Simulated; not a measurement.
# An N vacancy in wurtzite AlN, 95 atoms, charge 0, part 2 of 4

unnamed code, PAW. Earlier steps stand in the parts before.

### Step 3. Single point with HSE06

The input, in.yaml:

```yaml
crystal:
  lattice:
    - [9.341448, 0.000000, 0.000000]
    - [0.000000, 10.786575, 0.000000]
    - [0.000000, 0.000000, 9.967057]
  atoms:
    - { symbol: Al, position: [0.166725, 0.082361, 0.248595] }
    - { symbol: Al, position: [0.166793, 0.083926, 0.748636] }
    - { symbol: Al, position: [0.000289, 0.333115, 0.248302] }
    - { symbol: Al, position: [0.000241, 0.333613, 0.748541] }
    - { symbol: Al, position: [0.500276, 0.082776, 0.248389] }
    - { symbol: Al, position: [0.500231, 0.083678, 0.748387] }
    - { symbol: Al, position: [0.333005, 0.331624, 0.247305] }
    - { symbol: Al, position: [0.333711, 0.334307, 0.745239] }
    - { symbol: Al, position: [0.168543, 0.582536, 0.250714] }
    - { symbol: Al, position: [0.166022, 0.583568, 0.750061] }
    - { symbol: Al, position: [0.000257, 0.832541, 0.249830] }
    - { symbol: Al, position: [0.000247, 0.833340, 0.749568] }
    - { symbol: Al, position: [0.833822, 0.082429, 0.248621] }
    - { symbol: Al, position: [0.833701, 0.083944, 0.748608] }
    - { symbol: Al, position: [0.667529, 0.331606, 0.247237] }
    - { symbol: Al, position: [0.666704, 0.334338, 0.745263] }
    - { symbol: Al, position: [0.500163, 0.574094, 0.248600], spin: 0.25 }
    - { symbol: Al, position: [0.500250, 0.585186, 0.747345] }
    - { symbol: Al, position: [0.334129, 0.832704, 0.248894] }
    - { symbol: Al, position: [0.333231, 0.834422, 0.750869] }
    - { symbol: Al, position: [0.831981, 0.582480, 0.250620] }
    - { symbol: Al, position: [0.834440, 0.583556, 0.750130] }
    - { symbol: Al, position: [0.666500, 0.832675, 0.248934] }
    - { symbol: Al, position: [0.667327, 0.834423, 0.750838] }
    - { symbol: Al, position: [0.000361, 0.168014, 0.498354] }
    - { symbol: Al, position: [0.000281, 0.166440, 0.998599] }
    - { symbol: Al, position: [0.333602, 0.165763, 0.498271] }
    - { symbol: Al, position: [0.333588, 0.166576, 0.997635] }
    - { symbol: Al, position: [0.167691, 0.417675, 0.498646] }
    - { symbol: Al, position: [0.167152, 0.416260, 0.998238] }
    - { symbol: Al, position: [0.000119, 0.666919, 0.499706] }
    - { symbol: Al, position: [0.000310, 0.666099, 0.000979] }
    - { symbol: Al, position: [0.666947, 0.165909, 0.498291] }
    - { symbol: Al, position: [0.666981, 0.166543, 0.997628] }
    - { symbol: Al, position: [0.500083, 0.418143, 0.489022], spin: 0.25 }
    - { symbol: Al, position: [0.500296, 0.414721, 0.994364] }
    - { symbol: Al, position: [0.341782, 0.671315, 0.503234], spin: 0.25 }
    - { symbol: Al, position: [0.334415, 0.665699, 0.999407] }
    - { symbol: Al, position: [0.166050, 0.917285, 0.499384] }
    - { symbol: Al, position: [0.166666, 0.916371, 0.999339] }
    - { symbol: Al, position: [0.832900, 0.417649, 0.498656] }
    - { symbol: Al, position: [0.833420, 0.416206, 0.998271] }
    - { symbol: Al, position: [0.658639, 0.671350, 0.503274], spin: 0.25 }
    - { symbol: Al, position: [0.666137, 0.665673, 0.999384] }
    - { symbol: Al, position: [0.500349, 0.916061, 0.499285] }
    - { symbol: Al, position: [0.500309, 0.916814, 0.999568] }
    - { symbol: Al, position: [0.834516, 0.917367, 0.499296] }
    - { symbol: Al, position: [0.833913, 0.916375, 0.999335] }
    - { symbol: N, position: [0.000290, 0.166193, 0.189602] }
    - { symbol: N, position: [0.000259, 0.167293, 0.689359] }
    - { symbol: N, position: [0.333085, 0.165245, 0.188752] }
    - { symbol: N, position: [0.333725, 0.166920, 0.688953] }
    - { symbol: N, position: [0.167169, 0.416219, 0.189382] }
    - { symbol: N, position: [0.166434, 0.417387, 0.689312] }
    - { symbol: N, position: [0.000258, 0.665311, 0.192449] }
    - { symbol: N, position: [0.000205, 0.666805, 0.690341] }
    - { symbol: N, position: [0.667490, 0.165230, 0.188721] }
    - { symbol: N, position: [0.666737, 0.166959, 0.688952] }
    - { symbol: N, position: [0.500319, 0.410040, 0.183123] }
    - { symbol: N, position: [0.500201, 0.419692, 0.682848] }
    - { symbol: N, position: [0.336158, 0.664723, 0.192185] }
    - { symbol: N, position: [0.331570, 0.667844, 0.693789] }
    - { symbol: N, position: [0.166746, 0.915483, 0.189970] }
    - { symbol: N, position: [0.166803, 0.917159, 0.690422] }
    - { symbol: N, position: [0.833388, 0.416132, 0.189376] }
    - { symbol: N, position: [0.834000, 0.417381, 0.689318] }
    - { symbol: N, position: [0.664295, 0.664642, 0.192221] }
    - { symbol: N, position: [0.668972, 0.667880, 0.693901] }
    - { symbol: N, position: [0.500318, 0.916228, 0.189975] }
    - { symbol: N, position: [0.500277, 0.916746, 0.690593] }
    - { symbol: N, position: [0.833826, 0.915505, 0.189999] }
    - { symbol: N, position: [0.833756, 0.917195, 0.690386] }
    - { symbol: N, position: [0.166253, 0.083606, 0.439603] }
    - { symbol: N, position: [0.166791, 0.082943, 0.939537] }
    - { symbol: N, position: [0.000346, 0.335208, 0.439349] }
    - { symbol: N, position: [0.000292, 0.333089, 0.939536] }
    - { symbol: N, position: [0.500319, 0.083057, 0.439431] }
    - { symbol: N, position: [0.500272, 0.083131, 0.939222] }
    - { symbol: N, position: [0.332243, 0.332024, 0.438405] }
    - { symbol: N, position: [0.333038, 0.332900, 0.936170] }
    - { symbol: N, position: [0.172209, 0.585247, 0.441948] }
    - { symbol: N, position: [0.166771, 0.583142, 0.941317] }
    - { symbol: N, position: [0.000277, 0.833222, 0.440653] }
    - { symbol: N, position: [0.000306, 0.832544, 0.940598] }
    - { symbol: N, position: [0.834355, 0.083814, 0.439594] }
    - { symbol: N, position: [0.833774, 0.082936, 0.939503] }
    - { symbol: N, position: [0.668142, 0.332253, 0.438315] }
    - { symbol: N, position: [0.667527, 0.332869, 0.936211] }
    - { symbol: N, position: [0.500236, 0.582282, 0.938903] }
    - { symbol: N, position: [0.332419, 0.835900, 0.439046] }
    - { symbol: N, position: [0.333726, 0.832992, 0.941642] }
    - { symbol: N, position: [0.828358, 0.584974, 0.441809] }
    - { symbol: N, position: [0.833801, 0.583109, 0.941424] }
    - { symbol: N, position: [0.668270, 0.835950, 0.439018] }
    - { symbol: N, position: [0.666859, 0.832973, 0.941624] }
  symmetry: { detect: false }
kpoints:
  mp_grid: { grid: [1, 1, 1], shift: [0.25, 0.25, 0.25] }
hamiltonian:
  xc: hse06
magnetization:
  spin_polarized: true
scf:
  occupations: { method: fermi_dirac, width: 0.01 }
output:
  forces: true
  eigenvalues: true
  populations: true
  eigenstates: { kpoints: [[0.25, 0.25, 0.25]], e_range: [-6.0, 6.0], localisation: true }
```

The run is started by

```sh
dft run in.yaml --threads 4 --pin off --max-ram 42750MiB --runs-dir r --events-out ev --progress --plain --backend cuda --devices 0, --max-vram 37GiB
```

What it wrote:

```text
Pseudopotentials: kind: paw
Functional definition: HSE06
  parameter a = 0.25
  parameter omega = 0.11/bohr
  exchange = pbe_x - a*pbe_x_sr(omega) + a*exact_x_sr(omega)
  correlation = pbe_c
Crystal: 95 atoms, lattice volume = 1004.303 Å³
Basis set: ecut = 420 eV, 19611 PW (Γ), exchange–correlation on 128×150×144 points (8 copies of the dense FFT grid, shifted against one another)
Bands: 285, of which v1, the nominal top of the filled ones, is band 190 counted from 1 (189 counted from 0)
Symmetry: 1 space group operations
k-points: 1
Non-local potential: Al, projectors of the file, l = 0: 2, l = 1: 2, l = 2: 1
Non-local potential: N, projectors of the file, l = 0: 2, l = 1: 2, l = 2: 1
PAW form: soft (Blöchl's): semilocal exchange-correlation on the pseudo side does not see the compensation charge
PAW frozen core: Al, regenerated for the run's functional, and the local potential with it (the file was generated under x = pbe(κ = 0.804, μ = 0.2195149727645171), c = pbe(β = 0.06672455060314922))
PAW frozen core: N, regenerated for the run's functional, and the local potential with it (the file was generated under x = pbe(κ = 0.804, μ = 0.2195149727645171), c = pbe(β = 0.06672455060314922))
PAW one-centre angular grid: Al, 110 points (default); XC on 64 Gauss nodes
PAW one-centre angular grid: N, 110 points (default); XC on 64 Gauss nodes
Initial density: superposition of atomic densities (chi_scale 0.1, normalization cell, long waves kept (reshape's long-wave potential 0.21 eV rms))
Starting moments: Σ|m| = 1 μB on 4 of 95 sites
Initial wavefunctions: pseudopotential atomic-orbital guess
Functional: x = pbe(κ = 0.804, μ = 0.2195149727645171), c = pbe(β = 0.06672455060314922), warm-up for x = pbe(κ = 0.804, μ = 0.2195149727645171) + 0.25 (exact − pbe) at short range (hse, ω = 0.20786987370883472 Å⁻¹), c = pbe(β = 0.06672455060314922); HSE06 as pw.x's `hse` composes it (authors' and Libxc's form: `xc: wpbeh`)
iter 1 solved again at ethr=6.12e-2 eV; its pass at ethr=1.00e-1 eV (dr2=2.32e2 eV) is discarded
SCF iter   1: F=—  HF=-44041.043557 eV  |F-HF|=—  |Δ(HF+E_count)|=         —  Δρ=6.89e-2 (↑6.89e-2 ↓6.86e-2)  dr2=2.32e2  dr2_m=4.62e-2  M=1.000 μB ∫|m|=1.046 μB  β_m=0.30  ethr=6.12e-2  ⟨swp⟩=2.0  Hψ=3259  notcnv=0
preconditioner: auto → none  [insulator: Δε(μ)=0.173 eV  Ē_g=14.141 eV  σ=0.010 eV  W_gap=1.00  n_scr=206 (ndim 8)  ℏωp=22.8 eV  f_vac=0.000  D(μ)=0.04/eV (n_scr^D=0)]
iter 2 solved again at ethr=5.33e-3 eV; its pass at ethr=6.12e-2 eV (dr2=2.02e1 eV) is discarded
SCF iter   2: F=—  HF=-43977.249523 eV  |F-HF|=—  |Δ(HF+E_count)|=    6.38e1  Δρ=2.21e-2 (↑2.21e-2 ↓2.20e-2)  dr2=1.82e1  dr2_m=2.76e-2  M=1.000 μB ∫|m|=1.064 μB  β_m=0.30  ethr=5.33e-3  ⟨swp⟩=8.0  Hψ=2770  notcnv=0
eigensolver tolerance schedule: the retry pair's looser diagonalisation over-reported the residual by 0.11 of it (diagonalisation noise at 0.12 of the residual, at the tolerance the schedule requests for it); recorded, not acted on — ethr = c·dr2/N_el stays at c = 1.0e-1
SCF iter   3: F=—  HF=-43974.320653 eV  |F-HF|=—  |Δ(HF+E_count)|=    2.93e0  Δρ=1.52e-2 (↑1.51e-2 ↓1.52e-2)  dr2=4.22e0  dr2_m=1.45e-2  M=1.000 μB ∫|m|=1.064 μB  β_m=0.30  ethr=4.80e-3  ⟨swp⟩=5.5  Hψ=1281  notcnv=0
SCF iter   4: F=—  HF=-43973.946120 eV  |F-HF|=—  |Δ(HF+E_count)|=   3.75e-1  Δρ=1.90e-3 (↑1.89e-3 ↓1.90e-3)  dr2=1.07e-1  dr2_m=8.02e-3  M=1.000 μB ∫|m|=1.063 μB  β_m=0.30  ethr=1.11e-3  ⟨swp⟩=5.5  Hψ=1261  notcnv=0  defer=2
SCF iter   5: F=—  HF=-43973.988554 eV  |F-HF|=—  |Δ(HF+E_count)|=   4.24e-2  Δρ=9.63e-4 (↑8.97e-4 ↓9.63e-4)  dr2=6.58e-3  dr2_m=4.85e-3  M=1.000 μB ∫|m|=1.064 μB  β_m=0.30  ethr=2.82e-5  ⟨swp⟩=13.5  Hψ=2059  notcnv=0  defer=14
Mixer restart at iter 5: flushing history
spin-set hold released at iteration 5 (site moments contracting): the magnetisation degrees of freedom join the quasi-Newton model from the next iteration; the mixer history was flushed
SCF iter   6: F=—  HF=-43973.998358 eV  |F-HF|=—  |Δ(HF+E_count)|=   9.80e-3  Δρ=7.07e-4 (↑6.67e-4 ↓7.07e-4)  dr2=2.12e-3  dr2_m=2.92e-3  M=1.000 μB ∫|m|=1.069 μB  β_m=0.57  ethr=1.74e-6  ⟨swp⟩=13.0  Hψ=1574  notcnv=0  defer=11
SCF iter   7: F=—  HF=-43974.012865 eV  |F-HF|=—  |Δ(HF+E_count)|=   1.45e-2  Δρ=2.45e-4 (↑2.45e-4 ↓2.17e-4)  dr2=1.11e-3  dr2_m=3.19e-4  M=1.000 μB ∫|m|=1.087 μB  β_m=0.53  ethr=5.59e-7  ⟨swp⟩=7.0  Hψ=1977  notcnv=0  defer=6
[... 2 lines left out ...]
SCF 1 stopped early in 9 iterations: F = -43974.014343 eV  dr2 = 4.44e-5
Initial density: handed on by an earlier stage of this run
Starting moments: Σ|m| = 1 μB on 4 of 95 sites; this step starts from the density that it was given
Initial wavefunctions: those handed on with the density
Functional: x = pbe(κ = 0.804, μ = 0.2195149727645171) + 0.25 (exact − pbe) at short range (hse, ω = 0.20786987370883472 Å⁻¹), c = pbe(β = 0.06672455060314922); HSE06 as pw.x's `hse` composes it (authors' and Libxc's form: `xc: wpbeh`)
Exchange kernel: α = 0.2500, screened, ω = 0.2079 Å⁻¹, Wigner–Seitz truncation, v(0) = 904.2111 eV·Å³, q-mesh 1×1×1, nearest image of the exchange supercell L = 9.34 Å, pair-density grid 45×54×48, without the augmentation charges, whose exchange is taken in its separable form (sized by the pseudopotential files, 64×75×72 at the most)
Frozen-core exchange: fock
[... 1 line left out ...]
preconditioner: auto → none  [insulator: Δε(μ)=1.560 eV  Ē_g=14.991 eV  σ=0.010 eV  W_gap=1.00  n_scr=206 (ndim 8)  ℏωp=22.8 eV  f_vac=0.000  D(μ)=0.00/eV (n_scr^D=0)]
[... 3 lines left out ...]
SCF iter   5: F=—  HF=-43996.110803 eV  |F-HF|=—  |Δ(HF+E_count)|=   1.02e-4  Δρ=3.07e-5 (↑2.93e-5 ↓3.07e-5)  dr2=5.66e-5  dr2_m=1.80e-6  M=1.000 μB ∫|m|=1.145 μB  β_m=0.48  ethr=1.06e-7  ⟨swp⟩=5.0  Hψ=1098  notcnv=0  defer=5
SCF iter   6: F=-43996.110790 eV  HF=-43996.110790 eV  |F-HF|=5.54e-7  |Δ(HF+E_count)|=   1.33e-5  Δρ=1.76e-5 (↑1.62e-5 ↓1.76e-5)  dr2=4.83e-6  dr2_m=9.87e-7  M=1.000 μB ∫|m|=1.145 μB  ethr=1.42e-8  ⟨swp⟩=6.0  Hψ=1101  notcnv=0  defer=8
SCF 2 stopped early in 6 iterations: F = -43996.110790 eV  dr2 = 4.83e-6
  Residual-converged pass: ⟨swp⟩=3.5  Hψ=1329  notcnv=0  max |occ|·‖R‖ = 5.5e-6 eV (tolerance 6.7e-6 eV)  dr2=5.15e-6  dr2_m=1.02e-6  dr2_onsite=6.27e-7  max |Δocc| = 0.0e0
[... from here the SCF cycle lines were not kept, up to the last twenty ...]
hybrid outer 1: dexx = +1.393e-1 eV, tail = 7.81e-5 eV
SCF iter   1: F=—  HF=-43996.110377 eV  |F-HF|=—  |Δ(HF+E_count)|=         —  Δρ=1.22e-5 (↑1.12e-5 ↓1.22e-5)  dr2=4.38e-6  dr2_m=2.08e-7  M=1.000 μB ∫|m|=1.145 μB  β_m=0.30  ethr=1.03e-7  ⟨swp⟩=15.5  Hψ=1733  notcnv=0
preconditioner: auto → none  [insulator: Δε(μ)=1.670 eV  Ē_g=15.000 eV  σ=0.010 eV  W_gap=1.00  n_scr=206 (ndim 8)  ℏωp=22.8 eV  f_vac=0.000  D(μ)=0.00/eV (n_scr^D=0)]
SCF iter   2: F=—  HF=-43996.110378 eV  |F-HF|=—  |Δ(HF+E_count)|=   1.19e-6  Δρ=8.97e-6 (↑8.11e-6 ↓8.97e-6)  dr2=1.76e-6  dr2_m=1.47e-7  M=1.000 μB ∫|m|=1.145 μB  β_m=0.48  ethr=1.10e-9  ⟨swp⟩=6.0  Hψ=1276  notcnv=0  defer=9
SCF iter   3: F=—  HF=-43996.110379 eV  |F-HF|=—  |Δ(HF+E_count)|=   6.00e-7  Δρ=5.43e-6 (↑5.43e-6 ↓5.01e-6)  dr2=7.64e-7  dr2_m=3.29e-8  M=1.000 μB ∫|m|=1.145 μB  β_m=0.46  ethr=4.63e-10  ⟨swp⟩=7.0  Hψ=1489  notcnv=0  defer=4
SCF iter   4: F=—  HF=-43996.110378 eV  |F-HF|=—  |Δ(HF+E_count)|=   2.58e-7  Δρ=2.82e-6 (↑2.82e-6 ↓2.55e-6)  dr2=1.04e-7  dr2_m=2.26e-8  M=1.000 μB ∫|m|=1.145 μB  β_m=0.71  ethr=1.92e-10  ⟨swp⟩=4.5  Hψ=1044  notcnv=0  defer=11
SCF iter   5: F=—  HF=-43996.110378 eV  |F-HF|=—  |Δ(HF+E_count)|=   9.80e-8  Δρ=1.50e-6 (↑1.32e-6 ↓1.50e-6)  dr2=9.69e-8  dr2_m=3.28e-9  M=1.000 μB ∫|m|=1.146 μB  β_m=0.58  ethr=2.71e-11  ⟨swp⟩=7.0  Hψ=1912  notcnv=0  defer=7
SCF iter   6: F=—  HF=-43996.110378 eV  |F-HF|=—  |Δ(HF+E_count)|=   2.07e-8  Δρ=7.70e-7 (↑7.22e-7 ↓7.70e-7)  dr2=1.87e-8  dr2_m=9.31e-10  M=1.000 μB ∫|m|=1.146 μB  β_m=0.65  ethr=2.50e-11  ⟨swp⟩=5.0  Hψ=1008  notcnv=0  defer=14
SCF iter   7: F=—  HF=-43996.110378 eV  |F-HF|=—  |Δ(HF+E_count)|=   2.44e-9  Δρ=1.96e-7 (↑1.96e-7 ↓1.79e-7)  dr2=5.65e-10  dr2_m=2.15e-10  M=1.000 μB ∫|m|=1.146 μB  β_m=0.72  ethr=4.88e-12  ⟨swp⟩=7.0  Hψ=1410  notcnv=0  defer=10
SCF iter   8: F=-43996.110378 eV  HF=-43996.110378 eV  |F-HF|=2.04e-10  |Δ(HF+E_count)|=  6.98e-10  Δρ=9.59e-8 (↑9.59e-8 ↓9.21e-8)  dr2=3.10e-10  dr2_m=2.91e-11  M=1.000 μB ∫|m|=1.146 μB  ethr=1.15e-12 (applied; sched 1.00e-12)  ⟨swp⟩=12.0  Hψ=996  notcnv=0
SCF 3 converged in 8 iterations: F = -43996.110378 eV  dr2 = 3.10e-10
  Residual-converged pass: ⟨swp⟩=3.0  Hψ=1027  notcnv=0  max |occ|·‖R‖ = 2.6e-7 eV (tolerance 2.7e-7 eV)  dr2=3.57e-10  dr2_m=3.25e-11  dr2_onsite=1.44e-11  max |Δocc| = 0.0e0
hybrid outer 2: dexx = +1.447e-6 eV, tail = 6.28e-9 eV, Δε = 9.25e-4 eV (about 9.35e-6 eV left of the loop's levels), ΔF = 1.26e-3 eV/Å (tail 6.30e-5)
NSCF: frozen V_eff on 1 k-points
this state was not tested for a lower state beside it, because the functional holds exact exchange (a hybrid, or Hartree-Fock), whose exchange loop this test does not read (fock_operator); the stability check (scf.self_checks: high) cannot read this state: a pseudopotential is PAW: the check reads norm-conserving sets alone
hybrid SCF converged: 2 outer / 14 inner (+9 warm-up), last move |dexx| = 1.45e-6 eV, tail = 6.28e-9 eV
Magnetization: 1.0000 μB (190.0000 up, 189.0000 down)
Absolute magnetization: 1.1548 μB (∫|ρ↑−ρ↓|, with the PAW one-centre terms)
Spin contamination: 0.0105 ħ² per cell (⟨S²⟩ above its minimum at these occupations)
Per-site moments (μB) at R_I (Å): [(2.3400117888468403e-5, 0.7794079219394061), (-8.074001766044357e-6, 0.7796686845776306), (2.2457478963651704e-5, 0.7802240703373482), (-3.328721157473929e-6, 0.779009952953258), (1.8928643426382618e-5, 0.7789944914816467), (0.0002002076194087412, 0.7798395676749436), (-0.0003871338147517254, 0.7784557805340108), (5.341518374659353e-5, 0.7778175142956296), (4.355 [...]
Free energy (F): -43996.110379 eV
Harris-Foulkes:  -43996.110379 eV  (|F-HF|=2.04e-10)
Internal energy: -43996.110379 eV  (E = F + TS)
E sigma→0 (E₀):  -43996.110379 eV
Fermi energy:    10.615893 eV
--- Per-component energies (eV) ---
  E_band       = 168.961096
  E_kinetic    = 7535.993170
  E_local      = -10759.685184  (includes V_loc(G=0)·N_el)
  E_nonlocal   = 2556.916763
  E_hartree    = 3789.366487
  E_xc         = -3913.597119
  E_vxc        = -4108.524579  (∫ρ·V_xc dr)
  E_exx        = -845.222317  (= α·E_x^exact, valence–valence)
  E_paw        = -28522.561195  (= ΣΔE_a)
  E_vpaw       = -944.031971  (= ΣTr[D̂ρ^β])
  E_aug_tail   = 0.004526  (compensation charges beyond the density's cutoff)
  E_ewald      = -13834.131911
  E_core_change = -3.193601  (= ΣΔE_core)
  E_smearing   = -0.000000  (= −TS)
  E_closure    = 0.000002  (closes the sum)
  Σ components = -43996.110379   (vs F -43996.110379, Δ=7.28e-12)
--- Forces (eV/Å), atoms counted from 1 ---
  atom   1  Al     0.00269577     0.00437847     0.00857616
  atom   2  Al    -0.00193398    -0.00653031     0.00448048
[... 14 atoms left out ...]
  atom  17  Al    -0.00797178    -0.02850049    -0.12707798
[... 17 atoms left out ...]
  atom  35  Al     0.00345665    -0.17671937     0.00407965
[... 1 atom left out ...]
  atom  37  Al    -0.06832313     0.11623667     0.05462484
[... 5 atoms left out ...]
  atom  43  Al     0.08969629     0.12044252     0.06757956
[... 15 atoms left out ...]
  atom  59  N     -0.00437303     0.04084812     0.00044851
  atom  60  N      0.00044896     0.01928440    -0.00486623
  atom  61  N     -0.00114271    -0.02228669     0.01260542
[... 5 atoms left out ...]
  atom  67  N      0.00212034    -0.01945417     0.02107945
  atom  68  N     -0.00799501    -0.01021395    -0.01830012
[... 12 atoms left out ...]
  atom  81  N     -0.00496528    -0.03762961    -0.02237255
[... 10 atoms left out ...]
  atom  92  N     -0.00897490    -0.02150499    -0.01473149
[... 3 atoms left out ...]
  max |Σ_I F_I| component: 6.27e-4 eV/Å
--- Band table (eV) ---
  k-point 0 ↑: bands = [... 177 lower levels ..., "5.3799", "5.4085", "5.4215", "5.5015", "5.5351", "5.5590", "5.5809", "5.7125", "5.7775", "5.8203", "5.8959", "6.3876", "9.7825", "11.4594", "11.5223", "12.5985", "12.6688", "12.7904", "12.9051", "12.9367", "12.9831", "13.0875", "13.1594", "13.2733", ... 84 higher levels ...]
  k-point 0 ↓: bands = [... 177 lower levels ..., "5.3911", "5.4184", "5.4278", "5.5110", "5.5457", "5.5679", "5.5891", "5.7219", "5.7855", "5.8266", "5.9047", "6.7577", "11.4537", "11.5664", "11.6133", "12.6247", "12.7309", "12.8663", "12.9230", "12.9839", "13.0303", "13.1410", "13.1951", "13.2897", ... 84 higher levels ...]
--- Löwdin populations: 95 sites ---
  site symbol       q [e]    m [muB]
     0     Al      1.8675     0.0004
     1     Al      1.8672     0.0000
[... 14 atoms left out ...]
    16     Al      2.1307     0.1763
[... 17 atoms left out ...]
    34     Al      2.1371     0.1318
[... 1 atom left out ...]
    36     Al      2.1381     0.1613
[... 5 atoms left out ...]
    42     Al      2.1421     0.1643
[... 15 atoms left out ...]
    58      N      6.0655     0.0554
    59      N      6.0420    -0.0040
    60      N      6.0481     0.0017
[... 5 atoms left out ...]
    66      N      6.0479     0.0013
    67      N      6.0617     0.0321
[... 27 atoms left out ...]
  spilling = 0.008861 (of n_electrons = 379.000000)
```

Run time: 48 s. Hardware: 1 × NVIDIA H100 80GB HBM3 with 4 threads of AMD EPYC 7R13, shared host; peak host memory 3.1 GiB.

Top filled level 9.783 eV, lowest empty level 11.454 eV: 1.67 eV apart at the single k point (¼, ¼, ¼).

Frontier states and how far they spread:

| level (eV) | spin | filling | atoms sharing it | main element | its share | largest atom |
| --- | --- | --- | --- | --- | --- | --- |
| 0.00 | up | 1.00 | 10.8 | Al | 0.68 | Al43 (0.15) |
| 1.67 | down | 0.00 | 13.4 | Al | 0.67 | Al17 (0.17) |
| 1.68 | up | 0.00 | 12.6 | Al | 0.66 | Al43 (0.15) |
| 1.74 | up | 0.00 | 13.4 | Al | 0.66 | Al35 (0.17) |
| 1.78 | down | 0.00 | 12.3 | Al | 0.67 | Al37 (0.17) |
| 1.83 | down | 0.00 | 12.6 | Al | 0.67 | Al35 (0.19) |

The largest force by HSE06 is 0.18 eV/Å, on Al35: the geometry is not this level's minimum.

Where the spin sits (Löwdin, μB): Al17 +0.18, Al43 +0.16, Al37 +0.16, Al35 +0.13, N59 +0.06, N68 +0.03.

(Part 2 of 4 ends here.)
